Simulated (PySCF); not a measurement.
# CH3AlCl2O (AlCl2(OMe)) at 3 levels

Wanted: a comparison of 3 runs (HF/pcseg-0, HF/pcseg-1, HF/pcseg-2) of CH3AlCl2O (AlCl2(OMe)). Input form: a Python script.

The results are computed with PySCF 2.14.0.

**1. The system as given**

The species is CH3AlCl2O (8 atoms), meant as a singlet with charge 0. As SMILES, `C[O][Al]([Cl])[Cl]`. Geometry: a GFN2-xTB relaxation, a rough one for these elements and not checked as a minimum.

Bond lengths: Al1–Cl2 2.029 Å, Al1–Cl3 2.027 Å, Al1–O4 1.646 Å, O4–C5 1.400 Å, C5–H6 1.092 Å, C5–H7 1.091 Å, C5–H8 1.092 Å. Angles: Cl2–Al1–Cl3 123.0°, Cl2–Al1–O4 118.7°, Cl3–Al1–O4 118.3°, Al1–O4–C5 178.1°, O4–C5–H6 109.9°, O4–C5–H7 109.5°, O4–C5–H8 109.9°, H6–C5–H7 109.1°, H6–C5–H8 109.2°, H7–C5–H8 109.2°.

**2. The charge distribution at HF/pcseg-0 (run 1)**

run.py

```python
import numpy
from pyscf import gto, scf, lo

molecule = gto.M(
    atom='''
Al   0.686880   1.300180   0.690980
Cl   2.666200   1.207530   1.126230
Cl  -0.452100   2.932110   1.076820
O   -0.032990  -0.007350  -0.001920
C   -0.603750  -1.134860  -0.604560
H   -1.380180  -0.826810  -1.307490
H   -1.047270  -1.773190   0.161610
H    0.163210  -1.697600  -1.141690
''',
    max_memory=1860,
    basis='pcseg-0',
    verbose=3,
    charge=0,
)

calc0 = scf.RHF(molecule)
calc0.conv_tol = 1e-10
calc0.kernel()
if not calc0.converged:
    calc0 = calc0.newton().run(calc0.mo_coeff, calc0.mo_occ)

energy = calc0.e_tot
print('Final energy', energy)
dip = calc0.dip_moment()
pop, q = calc0.mulliken_pop()
quad = calc0.quad_moment()
occ = calc0.mo_coeff[:, calc0.mo_occ > 0]
iaos = lo.vec_lowdin(lo.iao.iao(molecule, occ), calc0.get_ovlp())
c = iaos.T @ calc0.get_ovlp() @ occ
pop_iao, q_iao = scf.hf.mulliken_pop(lo.iao.reference_mol(molecule), (c * calc0.mo_occ[calc0.mo_occ > 0]) @ c.T, numpy.eye(c.shape[0]), verbose=0)
print('IAO charges', numpy.round(q_iao, 4))
```

Command:

```sh
OMP_NUM_THREADS=1 python run.py
```

Log:

```text
converged SCF energy = -1273.80325284925
Final energy -1273.803252849255
Dipole moment(X, Y, Z, Debye): -1.33098, -2.60950, -1.40335
[... 75 lines left out ...]
IAO charges [ 1.1868 -0.3661 -0.3655 -0.7268 -0.1111  0.1281  0.1278  0.1268]
```

Run time: 1.3 s. Hardware: 1 thread of Arm Neoverse V1, shared host; peak memory 0.13 GiB.

Atomic charges (e):

```
atom  Mulliken     IAO
 Al1    +1.708  +1.187
 Cl2    -0.543  -0.366
 Cl3    -0.542  -0.365
  O4    -1.125  -0.727
  C5    -0.131  -0.111
  H6    +0.212  +0.128
  H7    +0.211  +0.128
  H8    +0.211  +0.127
```

**3. The charge distribution at HF/pcseg-1 (run 2)**

run.py

```python
# AlCl2(OMe)
import numpy
from pyscf import gto, scf, lo

system = gto.Mole()
system.atom = '''
Al     1.298015     2.456984     1.305763
Cl     5.038388     2.281901     2.128266
Cl    -0.854345     5.540885     2.034895
O     -0.062342    -0.013889    -0.003628
C     -1.140922    -2.144575    -1.142453
H     -2.608162    -1.562444    -2.470798
H     -1.979053    -3.350843     0.305399
H      0.308422    -3.207999    -2.157481
'''
system.unit = 'bohr'
system.basis = 'pcseg-1'
system.max_memory = 1860
system.verbose = 4
system.build()

hf = scf.RHF(system)
hf.conv_tol = 1e-10
hf.kernel()
if not hf.converged:
    hf = hf.newton().run(hf.mo_coeff, hf.mo_occ)

e_tot = hf.e_tot
print(f'total energy: {e_tot:.8f} hartree')
hf.analyze()
quad = hf.quad_moment()
occ = hf.mo_coeff[:, hf.mo_occ > 0]
iaos = lo.vec_lowdin(lo.iao.iao(system, occ), hf.get_ovlp())
c = iaos.T @ hf.get_ovlp() @ occ
pop_iao, q_iao = scf.hf.mulliken_pop(lo.iao.reference_mol(system), (c * hf.mo_occ[hf.mo_occ > 0]) @ c.T, numpy.eye(c.shape[0]), verbose=0)
print('IAO charges', numpy.round(q_iao, 4))
```

Command:

```sh
OMP_NUM_THREADS=1 python run.py
```

Log:

```text
PySCF version 2.14.0

[... 80 lines left out ...]
MO #8   energy= -8.01638017759229  occ= 2
[... 17 lines left out ...]
MO #26  energy= -0.537817217001778 occ= 2
[... 17 lines left out ...]
MO #44  energy= 0.382809607483591  occ= 0
[... 17 lines left out ...]
MO #62  energy= 0.913431359504149  occ= 0
[... 17 lines left out ...]
MO #80  energy= 1.99421836033936   occ= 0
[... 125 lines left out ...]
Dipole moment(X, Y, Z, Debye): -0.94642, -1.85718, -0.99797
[... 2 lines left out ...]
IAO charges [ 1.226  -0.3738 -0.3732 -0.7612 -0.085   0.1228  0.1228  0.1216]
```

Wall time 2.9 s (1 thread of Arm Neoverse V1, shared host); peak memory 0.2 GiB.

Atomic charges (e):

```csv
atom,Mulliken,IAO
Al1,+1.306,+1.226
Cl2,-0.377,-0.374
Cl3,-0.376,-0.373
O4,-1.002,-0.761
C5,+0.198,-0.085
H6,+0.084,+0.123
H7,+0.083,+0.123
H8,+0.083,+0.122
```

**4. Energy and one-electron properties at HF/pcseg-2 (run 3)**

run.py

```python
import numpy
from pyscf import gto, scf, lo

system = gto.M(
    atom='''
Al       0.686880       1.300180       0.690980
Cl       2.666200       1.207530       1.126230
Cl      -0.452100       2.932110       1.076820
O       -0.032990      -0.007350      -0.001920
C       -0.603750      -1.134860      -0.604560
H       -1.380180      -0.826810      -1.307490
H       -1.047270      -1.773190       0.161610
H        0.163210      -1.697600      -1.141690
''',
    max_memory=1860,
    basis='pcseg-2',
    verbose=4,
    spin=0,
    charge=0,
)

hf = system.RHF()
hf.conv_tol = 1e-10
hf.kernel()
if not hf.converged:
    hf = hf.newton().run(hf.mo_coeff, hf.mo_occ)

etot = hf.e_tot
print('E = %.10f Eh' % etot)
dip = hf.dip_moment()
pop, q = hf.mulliken_pop()
quad = hf.quad_moment()
occ = hf.mo_coeff[:, hf.mo_occ > 0]
iaos = lo.vec_lowdin(lo.iao.iao(system, occ), hf.get_ovlp())
c = iaos.T @ hf.get_ovlp() @ occ
pop_iao, q_iao = scf.hf.mulliken_pop(lo.iao.reference_mol(system), (c * hf.mo_occ[hf.mo_occ > 0]) @ c.T, numpy.eye(c.shape[0]), verbose=0)
print('IAO charges', numpy.round(q_iao, 4))
```

Command:

```sh
OMP_NUM_THREADS=1 python run.py
```

Log:

```text
PySCF version 2.14.0

[... 64 lines left out ...]
converged SCF energy = -1275.66888662519
[... 1 line left out ...]
Dipole moment(X, Y, Z, Debye): -0.85211, -1.67002, -0.89679
[... 216 lines left out ...]
IAO charges [ 1.2618 -0.385  -0.3844 -0.774  -0.0875  0.1234  0.1234  0.1222]
```

Wall time 2.1 min (1 thread of Arm Neoverse V1, shared host); peak memory 0.13 GiB.

Atomic charges (e):

| atom | Mulliken | IAO |
| --- | --- | --- |
| Al1 | +1.273 | +1.262 |
| Cl2 | -0.404 | -0.385 |
| Cl3 | -0.403 | -0.384 |
| O4 | -0.844 | -0.774 |
| C5 | +0.460 | -0.087 |
| H6 | -0.026 | +0.123 |
| H7 | -0.030 | +0.123 |
| H8 | -0.026 | +0.122 |

**5. All runs side by side**

```csv
run,level,energy (Eh),dipole moment (D),HOMO energy (eV),LUMO energy (eV),wall time
1,HF/pcseg-0,-1273.803253,3.25,-12.35,2.21,1.3 s
2,HF/pcseg-1,-1275.470339,2.31,-12.24,2.27,2.9 s
3,HF/pcseg-2,-1275.668887,2.08,-12.18,2.17,2.1 min
```

**6. Outcome**

| quantity | value |
| --- | --- |
| run 3: total energy | -1275.66889 Eh |
| run 3: dipole moment | 2.08 D |
| run 3: HOMO energy | -12.18 eV |
| run 3: LUMO energy | 2.17 eV |
| run 3: HOMO–LUMO gap | 14.35 eV |

The dipole moment (its size) runs from 2.08 D (HF/pcseg-2) to 3.25 D (HF/pcseg-0). The HOMO–LUMO gap runs from 14.35 eV (HF/pcseg-2) to 14.56 eV (HF/pcseg-0). All runs together took 2.2 min, the longest 2.1 min.
